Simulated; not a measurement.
**La2SnO: a trial structure relaxed**

Aim: relax a trial structure of La2SnO and see where it ends.

Method: DFT PBE, scalar-relativistic, plane waves, PAW.

## 1. The system as given

It takes space group P6/mmm (No. 191, hexagonal). Conventional cell: a = 5.476 Å, b = 5.476 Å, c = 4.355 Å, α = 90.00°, β = 90.00°, γ = 120.00°. Around La (site symmetry -6m2) lie 3 La at 3.16 Å and 3 Sn at 3.16 Å. Sn (site symmetry 6/mmm) has 2 O at 2.18 Å as nearest neighbours. Around O (site symmetry 6/mmm) lie 2 Sn at 2.18 Å.

Coordinates:

```cif
data_structure
_symmetry_space_group_name_H-M 'P6/mmm'
_symmetry_Int_Tables_number 191
_cell_length_a 5.4760
_cell_length_b 5.4760
_cell_length_c 4.3548
_cell_angle_alpha 90.000
_cell_angle_beta 90.000
_cell_angle_gamma 120.000
_cell_volume 113.09
loop_
_atom_site_label
_atom_site_type_symbol
_atom_site_symmetry_multiplicity
_atom_site_Wyckoff_symbol
_atom_site_fract_x
_atom_site_fract_y
_atom_site_fract_z
_atom_site_occupancy
La1 La 2 c 0.33333 0.66667 0.00000 1
Sn1 Sn 1 a 0.00000 0.00000 0.00000 1
O1 O 1 b 0.00000 0.00000 0.50000 1
```

Recipe of the guess: random cell by space group and Wyckoff sites (P6/mmm, No. 191). Lengths come from tabulated atomic sizes and are only a guess.

## 2. Probe: one point on a coarse mesh

Contents of input.yaml:

```yaml
crystal:
  lattice:
    - [5.47600599, 0.0, 0.0]
    - [-2.738003, 4.7423603, 0.0]
    - [0.0, 0.0, 4.35484395]
  atoms:
    - { symbol: La, position: [0.33333333, 0.66666667, 0.0] }
    - { symbol: La, position: [0.66666667, 0.33333333, 0.0] }
    - { symbol: Sn, position: [0.0, 0.0, 0.0] }
    - { symbol: O, position: [0.0, 0.0, 0.5] }
basis:
  ecutwfc: 420
kpoints:
  mp_grid: { grid: [6, 6, 4] }
hamiltonian:
  xc: pbe
scf:
  occupations: { method: gaussian, width: 0.1 }
  lower_state_search: "off"
output:
  forces: true
  stress: true
  eigenvalues: true
```

Command:

```bash
$ dft run input.yaml --threads 1 --pin off --max-ram 2560MiB --backend cpu --events-out ev --progress --plain --runs-dir out
```

Standard output (excerpt; [...] marks lines left out):

```text
Warning: RAYON_NUM_THREADS=1 ignored (pool sized by the plan → 1); use --threads N
[...]
Pseudopotentials: kind: paw
Pseudopotential: La, paw, valence charge 11, recommended cutoff 420 eV (normal), La.paw
Pseudopotential: Sn, paw, valence charge 14, recommended cutoff 420 eV (normal), Sn.paw
Pseudopotential: O, paw, valence charge 6, recommended cutoff 420 eV (normal), O.paw
Functional definition: PBE
[...]
Crystal: 4 atoms, lattice volume = 113.092 Å³
Basis set: ecut = 420 eV, 2241 PW (Γ), exchange–correlation on 80×80×60 points (8 copies of the dense FFT grid, shifted against one another)
Bands: 26, of which v1, the nominal top of the filled ones, is band 21 counted from 1 (20 counted from 0)
Symmetry: 24 space group operations
Space group: P6/mmm (ITA 191), of the structure as read, at distance tolerance 4.8e-5 Å
k-points: 21 of 144
[...]
SCF iter   1: F=—  HF=-19089.584067 eV  |F-HF|=—  |Δ(HF+E_count)|=         —  Δρ=1.12e-2  dr2=1.67e-1  ethr=1.77e-3  ⟨swp⟩=5.8  Hψ=2410  notcnv=0
[...]
SCF iter   8: F=-19089.564903 eV  HF=-19089.564903 eV  |F-HF|=4.15e-9  |Δ(HF+E_count)|=   8.55e-8  Δρ=2.21e-6  dr2=5.36e-9  ethr=2.38e-10  ⟨swp⟩=12.8  Hψ=2780  notcnv=0
[...]
SCF converged after 8 iterations
Free energy (F): -19089.564903 eV
[...]
E sigma→0 (E₀):  -19089.556310 eV
Entropy (-TS):   -0.017185 eV (-4.296 meV/atom)
Fermi energy:    9.988445 eV
[...]
--- Forces (eV/Å), atoms counted from 1 ---
  atom   1  La    -0.00000000     0.00000000    -0.00000000
  atom   2  La     0.00000000    -0.00000000     0.00000000
  atom   3  Sn     0.00000000     0.00000000     0.00000000
  atom   4  O      0.00000000    -0.00000000     0.00000000
[...]
--- Stress (GPa, compression-positive) ---
        6.253617       0.000000      -0.000000
        0.000000       6.253617      -0.000000
       -0.000000      -0.000000      -0.656215
  P = ⅓ Tr σ = 3.9503 GPa (39.503 kbar)
--- Band table (eV; the first three rows and the last of 21) ---
  k-point 0: bands = ["-23.1958", "-22.6125", "-10.9850", "-10.7406", "-10.7406", "-10.6224", "-10.6224", "-7.5535", "-7.5535", "-7.0264", "-6.8422", "-6.3083", "-6.0008", "-6.0008", "3.9568", "5.1327", "6.6064", "6.6064", "8.7648", "9.7207", "9.7207", "10.7878", "10.7878", "10.9643", [...]
[...]
```

It took 4 s on 1 thread of Arm Neoverse V2, shared host; peak memory 0.39 GiB.

The probe gives pressure 4.0 GPa, largest force 0.00 eV/Å, gap on this mesh none (metal). A cheap, loose relaxation comes first.

## 3. A loose first relaxation

Edit input.yaml of step 2 so:

```diff
@@ -23 +23,6 @@
   eigenvalues: true
+relax:
+  adjacent_minimum: "off"
+  f_tol: 0.04
+  max_steps: 70
+  cell: { stress_tol: 0.4 }
```

Command:

```bash
$ dft run input.yaml --threads 1 --pin off --max-ram 2560MiB --backend cpu --events-out ev --progress --plain --runs-dir out
```

Standard output:

```text
Warning: RAYON_NUM_THREADS=1 ignored (pool sized by the plan → 1); use --threads N
Engine: dft, aarch64-unknown-linux-gnu
[... 5 set-up lines as earlier in the session ...]
  parameter kappa = 0.804
  parameter beta = 0.06672455060314922
  exchange = pbe_x(kappa = kappa, mu = beta*pi^2/3)
  correlation = pbe_c(beta = beta)
Crystal: 4 atoms, lattice volume = 113.092 Å³
Basis set: ecut = 420 eV, 2241 PW (Γ), exchange–correlation on 80×80×60 points (8 copies of the dense FFT grid, shifted against one another)
Bands: 26, of which v1, the nominal top of the filled ones, is band 21 counted from 1 (20 counted from 0)
[... 2 set-up lines as earlier in the session ...]
k-points: 21 of 144
Non-local potential: La, projectors of the file, l = 0: 3, l = 1: 2, l = 2: 2, l = 3: 3
Non-local potential: Sn, projectors of the file, l = 0: 2, l = 1: 2, l = 2: 2, l = 3: 2
Non-local potential: O, projectors of the file, l = 0: 2, l = 1: 2, l = 2: 1
PAW form: soft (Blöchl's): semilocal exchange-correlation on the pseudo side does not see the compensation charge
PAW one-centre angular grid: La, 590 points (default); XC on 64 Gauss nodes
PAW one-centre angular grid: Sn, 590 points (default); XC on 64 Gauss nodes
PAW one-centre angular grid: O, 110 points (default); XC on 64 Gauss nodes
Initial density: superposition of atomic densities (neutral atoms: chi_scale 0, normalization atom), corrected by the library's trained network
Initial wavefunctions: pseudopotential atomic-orbital guess
Functional: x = pbe(κ = 0.804, μ = 0.2195149727645171), c = pbe(β = 0.06672455060314922)
SCF iter   1: F=—  HF=-19089.584065 eV  |F-HF|=—  |Δ(HF+E_count)|=         —  Δρ=1.12e-2  dr2=1.67e-1  ethr=1.77e-3  ⟨swp⟩=5.8  Hψ=2410  notcnv=0
preconditioner: auto → Kerker (q_TF=auto, 2.313 Å⁻¹)  [metal: Δε(μ)=0.019 eV  Ē_g=13.533 eV  σ=0.100 eV  W_gap=0.11  n_scr=26 (ndim 8)  ℏωp=21.5 eV  f_vac=0.000  D(μ)=3.63/eV (n_scr^D=26)]
SCF iter   2: F=—  HF=-19089.567325 eV  |F-HF|=—  |Δ(HF+E_count)|=   1.67e-2  Δρ=4.41e-3  dr2=2.72e-2  ethr=3.97e-4  ⟨swp⟩=2.2  Hψ=889  notcnv=0  defer=5
SCF iter   3: F=—  HF=-19089.565080 eV  |F-HF|=—  |Δ(HF+E_count)|=   2.25e-3  Δρ=1.03e-3  dr2=1.33e-3  ethr=6.47e-5  ⟨swp⟩=2.0  Hψ=723  notcnv=0  defer=5
SCF iter   4: F=—  HF=-19089.564901 eV  |F-HF|=—  |Δ(HF+E_count)|=   1.79e-4  Δρ=2.70e-4  dr2=1.15e-4  ethr=3.17e-6  ⟨swp⟩=2.2  Hψ=971  notcnv=0  defer=5
SCF iter   5: F=—  HF=-19089.564882 eV  |F-HF|=—  |Δ(HF+E_count)|=   1.92e-5  Δρ=8.42e-5  dr2=1.74e-5  ethr=2.74e-7  ⟨swp⟩=2.1  Hψ=918  notcnv=0  defer=5
SCF iter   6: F=—  HF=-19089.564903 eV  |F-HF|=—  |Δ(HF+E_count)|=   2.11e-5  Δρ=3.24e-5  dr2=1.88e-6  ethr=4.15e-8  ⟨swp⟩=2.7  Hψ=894  notcnv=0  defer=5
SCF iter   7: F=—  HF=-19089.564903 eV  |F-HF|=—  |Δ(HF+E_count)|=   5.03e-8  Δρ=1.23e-5  dr2=2.16e-7  ethr=4.49e-9  ⟨swp⟩=2.0  Hψ=938  notcnv=0  defer=5
SCF iter   8: F=-19089.564903 eV  HF=-19089.564903 eV  |F-HF|=4.16e-9  |Δ(HF+E_count)|=   8.56e-8  Δρ=2.21e-6  dr2=5.37e-9  ethr=2.38e-10  ⟨swp⟩=11.7  Hψ=2738  notcnv=0
SCF 1 converged in 8 iterations: F = -19089.564903 eV  dr2 = 5.37e-9
relax step   1: F+E_penalty+E_count = -19089.56490296 eV  Δ(F+E_penalty+E_count) = +0.000e0 eV  max|allowed force component| = 8.789e-17 eV/Å  Δτ_max = 0.0000 Å  P = +3.950 GPa  Ω = 113.092 Å³  (8 SCF iters, dr2 threshold 1.00e-7 eV, accepted)
Crystal: 4 atoms, lattice volume = 123.837 Å³
Basis set: ecut = 420 eV, 2451 PW (Γ), exchange–correlation on 80×80×60 points (8 copies of the dense FFT grid, shifted against one another)
Initial density: handed on by an earlier stage of this run
Initial wavefunctions: those handed on with the density
iter 1 solved again at ethr=2.30e-3 eV; its pass at ethr=3.10e-3 eV (dr2=9.67e-1 eV) is discarded
SCF iter   1: F=—  HF=-19089.892129 eV  |F-HF|=—  |Δ(HF+E_count)|=         —  Δρ=2.06e-2  dr2=9.70e-1  ethr=2.30e-3  ⟨swp⟩=1.0  Hψ=4138  notcnv=0
preconditioner: auto → Kerker (q_TF=auto, 2.278 Å⁻¹)  [metal: Δε(μ)=0.063 eV  Ē_g=3.513 eV  σ=0.100 eV  W_gap=0.34  n_scr=26 (ndim 8)  ℏωp=12.5 eV  f_vac=0.000  D(μ)=3.79/eV (n_scr^D=26)]
SCF iter   2: F=—  HF=-19089.774983 eV  |F-HF|=—  |Δ(HF+E_count)|=   1.17e-1  Δρ=6.58e-3  dr2=1.64e-1  ethr=2.30e-3  ⟨swp⟩=3.1  Hψ=725  notcnv=0
SCF iter   3: F=—  HF=-19089.744700 eV  |F-HF|=—  |Δ(HF+E_count)|=   3.03e-2  Δρ=2.69e-3  dr2=2.19e-2  ethr=3.92e-4  ⟨swp⟩=1.8  Hψ=748  notcnv=0  defer=2
SCF iter   4: F=—  HF=-19089.738331 eV  |F-HF|=—  |Δ(HF+E_count)|=   6.37e-3  Δρ=6.99e-4  dr2=1.30e-3  ethr=5.22e-5  ⟨swp⟩=2.4  Hψ=813  notcnv=0  defer=2
SCF iter   5: F=—  HF=-19089.738221 eV  |F-HF|=—  |Δ(HF+E_count)|=   1.09e-4  Δρ=3.61e-4  dr2=2.32e-4  ethr=3.10e-6  ⟨swp⟩=2.0  Hψ=918  notcnv=0  defer=2
SCF iter   6: F=—  HF=-19089.738254 eV  |F-HF|=—  |Δ(HF+E_count)|=   3.26e-5  Δρ=7.23e-5  dr2=9.07e-6  ethr=5.53e-7  ⟨swp⟩=2.0  Hψ=762  notcnv=0  defer=2
SCF iter   7: F=—  HF=-19089.738259 eV  |F-HF|=—  |Δ(HF+E_count)|=   4.72e-6  Δρ=2.11e-5  dr2=5.93e-7  ethr=2.16e-8  ⟨swp⟩=2.0  Hψ=955  notcnv=0  defer=2
SCF iter   8: F=-19089.738259 eV  HF=-19089.738259 eV  |F-HF|=3.39e-8  |Δ(HF+E_count)|=   1.49e-7  Δρ=7.98e-6  dr2=8.11e-8  ethr=9.52e-10  ⟨swp⟩=10.8  Hψ=3187  notcnv=0
SCF 2 converged in 8 iterations: F = -19089.738259 eV  dr2 = 8.11e-8
relax step   2: F+E_penalty+E_count = -19089.73825883 eV  Δ(F+E_penalty+E_count) = -1.734e-1 eV  max|allowed force component| = 1.180e-16 eV/Å  Δτ_max = 0.0000 Å  P = -0.809 GPa  Ω = 123.837 Å³  energy of the carried Pulay correction = -8.091e-3 eV  (8 SCF iters, dr2 threshold 4.00e-7 eV, accepted)
Crystal: 4 atoms, lattice volume = 122.047 Å³
Basis set: ecut = 420 eV, 2367 PW (Γ), exchange–correlation on 80×80×60 points (8 copies of the dense FFT grid, shifted against one another)
iter 1 solved again at ethr=5.10e-5 eV; its pass at ethr=3.10e-3 eV (dr2=2.14e-2 eV) is discarded
SCF iter   1: F=—  HF=-19089.749000 eV  |F-HF|=—  |Δ(HF+E_count)|=         —  Δρ=2.59e-3  dr2=2.18e-2  ethr=5.10e-5  ⟨swp⟩=1.3  Hψ=3543  notcnv=0
preconditioner: auto → Kerker (q_TF=auto, 2.284 Å⁻¹)  [metal: Δε(μ)=0.070 eV  Ē_g=10.458 eV  σ=0.100 eV  W_gap=0.38  n_scr=26 (ndim 8)  ℏωp=17.8 eV  f_vac=0.000  D(μ)=4.23/eV (n_scr^D=26)]
SCF iter   2: F=—  HF=-19089.746881 eV  |F-HF|=—  |Δ(HF+E_count)|=   2.12e-3  Δρ=1.02e-3  dr2=5.09e-3  ethr=5.10e-5  ⟨swp⟩=1.2  Hψ=551  notcnv=0
SCF iter   3: F=—  HF=-19089.746115 eV  |F-HF|=—  |Δ(HF+E_count)|=   7.66e-4  Δρ=2.85e-4  dr2=2.35e-4  ethr=1.21e-5  ⟨swp⟩=2.0  Hψ=629  notcnv=0
SCF iter   4: F=—  HF=-19089.746101 eV  |F-HF|=—  |Δ(HF+E_count)|=   1.41e-5  Δρ=9.53e-5  dr2=2.32e-5  ethr=5.59e-7  ⟨swp⟩=2.0  Hψ=958  notcnv=0
SCF iter   5: F=—  HF=-19089.746103 eV  |F-HF|=—  |Δ(HF+E_count)|=   1.86e-6  Δρ=3.68e-5  dr2=2.70e-6  ethr=5.53e-8  ⟨swp⟩=2.2  Hψ=761  notcnv=0
SCF iter   6: F=-19089.746103 eV  HF=-19089.746103 eV  |F-HF|=1.82e-8  |Δ(HF+E_count)|=   1.29e-7  Δρ=1.05e-5  dr2=1.85e-7  ethr=9.52e-10  ⟨swp⟩=9.8  Hψ=3160  notcnv=0
SCF 3 converged in 6 iterations: F = -19089.746103 eV  dr2 = 1.85e-7
relax step   3: F+E_penalty+E_count = -19089.74610277 eV  Δ(F+E_penalty+E_count) = -7.844e-3 eV  max|allowed force component| = 1.342e-16 eV/Å  Δτ_max = 0.0000 Å  P = -0.133 GPa  Ω = 122.047 Å³  energy of the carried Pulay correction = -6.702e-3 eV  (6 SCF iters, dr2 threshold 4.00e-7 eV, accepted)
Initial wavefunctions: pseudopotential atomic-orbital guess (no wavefunctions were taken with the density)
iter 1 solved again at ethr=4.37e-7 eV; its pass at ethr=3.10e-3 eV (dr2=1.83e-4 eV) is discarded
SCF iter   1: F=—  HF=-19089.757881 eV  |F-HF|=—  |Δ(HF+E_count)|=         —  Δρ=4.39e-4  dr2=5.82e-5  ethr=4.37e-7  ⟨swp⟩=4.6  Hψ=4406  notcnv=0
preconditioner: auto → Kerker (q_TF=auto, 2.284 Å⁻¹)  [metal: Δε(μ)=0.069 eV  Ē_g=10.479 eV  σ=0.100 eV  W_gap=0.37  n_scr=26 (ndim 8)  ℏωp=17.8 eV  f_vac=0.000  D(μ)=4.05/eV (n_scr^D=26)]
SCF iter   2: F=—  HF=-19089.758005 eV  |F-HF|=—  |Δ(HF+E_count)|=   1.24e-4  Δρ=1.98e-4  dr2=6.11e-6  ethr=1.38e-7  ⟨swp⟩=2.0  Hψ=779  notcnv=0
SCF iter   3: F=—  HF=-19089.758046 eV  |F-HF|=—  |Δ(HF+E_count)|=   4.06e-5  Δρ=4.42e-5  dr2=5.19e-7  ethr=1.45e-8  ⟨swp⟩=2.0  Hψ=810  notcnv=0
SCF iter   4: F=—  HF=-19089.758048 eV  |F-HF|=—  |Δ(HF+E_count)|=   2.68e-6  Δρ=3.35e-6  dr2=2.42e-8  ethr=1.24e-9  ⟨swp⟩=2.0  Hψ=804  notcnv=0
iter 5 did not close the SCF: its close was put off for the readings that it lacked (scf_convergence_deferred on its scf_iter line)
SCF iter   5: F=-19089.758048 eV  HF=-19089.758048 eV  |F-HF|=1.27e-10  |Δ(HF+E_count)|=   3.12e-9  Δρ=9.62e-7  dr2=2.29e-9  ethr=5.76e-11  ⟨swp⟩=2.1  Hψ=918  notcnv=0
SCF iter   6: F=-19089.758048 eV  HF=-19089.758048 eV  |F-HF|=1.16e-10  |Δ(HF+E_count)|=  3.89e-10  Δρ=3.15e-7  dr2=2.26e-10  ethr=5.46e-12  ⟨swp⟩=4.2  Hψ=2312  notcnv=0
SCF 4 converged in 6 iterations: F = -19089.758048 eV  dr2 = 2.26e-10
relax step   4: F+E_penalty+E_count = -19089.75804847 eV  Δ(F+E_penalty+E_count) = -1.195e-2 eV  max|allowed force component| = 1.180e-16 eV/Å  Δτ_max = 0.0000 Å  P = +0.004 GPa  Ω = 122.047 Å³  stress off target by 1.82e-1 GPa  SCF on the basis re-selected at this cell (its energy is not comparable with the rows above)  (6 SCF iters)
basis re-selected at this cell: Δ(F+E_penalty+E_count) = -1.195e-2 eV, ΔP = +0.136 GPa vs the last step (what re-selecting the basis moved, of the pressure what is left beyond the Pulay correction that the steps carried, after the strain that the cell walked since its last selection, with what the two solves' SCF thresholds leave and, on support functions, any second-order correction that the steps lacked; it is no measure of the basis error at this ecutwfc). This SCF's stress stands 1.82e-1 GPa from its target on what of the cell is left free (relax.cell.stress_tol is 4.00e-1 GPa) and its largest allowed force component is 1.18e-16 eV/Å (relax.f_tol is 4.00e-2 eV/Å): within both
SCF converged after 6 iterations
Free energy (F): -19089.758048 eV
Harris-Foulkes:  -19089.758048 eV  (|F-HF|=1.16e-10)
Internal energy: -19089.737804 eV  (E = F + TS)
E sigma→0 (E₀):  -19089.747926 eV
Entropy (-TS):   -0.020245 eV (-5.061 meV/atom)
Fermi energy:    9.093078 eV
--- Per-component energies (eV) ---
  E_band       = -228.222255
  E_kinetic    = 746.743676
  E_local      = -2533.835822  (includes V_loc(G=0)·N_el)
  E_nonlocal   = 207.526711
  E_hartree    = 1177.915108
  E_xc         = -732.995174
  E_vxc        = -483.015369  (∫ρ·V_xc dr)
  E_paw        = -15129.463814  (= ΣΔE_a)
  E_vpaw       = -521.473428  (= ΣTr[D̂ρ^β])
  E_aug_tail   = 0.002315  (compensation charges beyond the density's cutoff)
  E_ewald      = -2825.630804
  E_smearing   = -0.020245  (= −TS)
  E_closure    = 0.000000  (closes the sum)
  Σ components = -19089.758048   (vs F -19089.758048, Δ=0.00e0)
--- Forces (eV/Å), atoms counted from 1 ---
  atom   1  La     0.00000000     0.00000000    -0.00000000
  atom   2  La    -0.00000000    -0.00000000     0.00000000
  atom   3  Sn    -0.00000000     0.00000000     0.00000000
  atom   4  O      0.00000000     0.00000000     0.00000000
  max |Σ_I F_I| component: 4.63e-17 eV/Å
--- Stress (GPa, compression-positive) ---
        0.096396       0.000000       0.000000
        0.000000       0.096396      -0.000000
        0.000000       0.000000      -0.182060
  P = ⅓ Tr σ = 0.0036 GPa (0.036 kbar)
--- Band table (eV; the first three rows and the last of 21) ---
  k-point 0: bands = ["-24.1494", "-23.7773", "-11.8964", "-11.5649", "-11.5649", "-11.4809", "-11.4809", "-8.3289", "-8.3289", "-7.8361", "-7.7968", "-7.4386", "-7.1528", "-7.1528", "3.3706", "4.2346", "5.7372", "5.7372", "7.8845", "8.9651", "8.9651", "9.9099", "10.0709", "10.0709", "10.2867", "10.4021"]
  k-point 1: bands = ["-24.1433", "-23.7720", "-11.7488", "-11.5646", "-11.5646", "-11.4859", "-11.4859", "-8.3171", "-8.3171", "-8.1002", "-7.8418", "-7.5279", "-7.1439", "-7.1439", "1.7733", "6.0561", "6.0561", "6.5248", "8.4784", "8.4784", "8.8960", "9.2666", "9.2666", "9.9886", "10.2928", "10.4632"]
  k-point 2: bands = ["-24.1372", "-23.7667", "-11.5826", "-11.5643", "-11.5643", "-11.4909", "-11.4909", "-8.3328", "-8.3051", "-8.3051", "-7.9361", "-7.6150", "-7.1351", "-7.1351", "1.0914", "6.5747", "6.5747", "7.7922", "7.7922", "8.1991", "8.7462", "8.7462", "9.9125", "10.1313", "10.2991", "10.4877"]
  k-point 20: bands = ["-23.9559", "-23.9559", "-11.5947", "-11.5443", "-11.5443", "-11.4918", "-11.4918", "-8.5476", "-8.2550", "-7.8197", "-7.8197", "-7.7449", "-7.7449", "-6.8838", "1.3836", "6.4472", "6.4472", "8.0833", "8.2720", "8.4137", "8.4137", "9.3189", "9.3189", "9.9212", "9.9212", "10.3610"]
--- Relaxed structure (3 steps of the walk, 3 accepted, 1 SCFs on fresh bases) ---
  F+E_penalty+E_count = -19089.75804847 eV   max|allowed force component| = 1.180e-16 eV/Å   (the final SCF, on the basis selected at the relaxed cell)
  cell:  # Å, volume = 122.0474 Å³
    - [5.724983307872578, 3.0180030459634263e-9, -3.3265540311366987e-18]
    - [-2.862491656549956, 4.957980979350519, 1.663277017087044e-18]
    - [-2.6454725800490805e-18, -9.249852159416149e-34, 4.299812248709856]
  atoms:
    - { symbol: La, position: [0.3333333333333333, 0.6666666666666666, 3.138141454331809e-34] }
    - { symbol: La, position: [0.6666666666666666, 0.3333333333333333, -3.3703774026776627e-34] }
    - { symbol: Sn, position: [1.372527037551978e-34, 3.481433072940863e-34, -7.370834127467172e-36] }
    - { symbol: O, position: [4.81482486096809e-35, -1.7922076394394851e-34, 0.5] }
```

It took 18 s on 1 thread of Arm Neoverse V2, shared host; peak memory 0.41 GiB.

Step by step:

```csv
step,E - E(step 1) (eV/cell),largest force component (eV/Å),pressure (GPa),volume (Å³)
1,0.0000,0.0000,3.95,113.09
2,-0.1734,0.0000,-0.81,123.84
3,-0.1812,0.0000,-0.13,122.05
4,-0.1931,0.0000,0.00,122.05
```

Step 1 is the start. Step 4 repeats the geometry before it on a plane-wave basis chosen anew for that cell, so its energy need not be comparable with the rows above.

|  | before | after | change |
| --- | --- | --- | --- |
| a (Å) | 5.476 | 5.725 | +4.5 % |
| b (Å) | 5.476 | 5.725 | +4.5 % |
| c (Å) | 4.355 | 4.300 | -1.3 % |
| volume (Å³/atom) | 28.27 | 30.51 | +7.9 % |
| shortest distance (Å) | 2.177 | 2.150 | -1.3 % |
| space group (0.01 Å) | P6/mmm | P6/mmm | same |

Forces and stress were held to the start's 24 operations: a distortion of lower symmetry was not tested.

(Continued in part 2 of 2.)
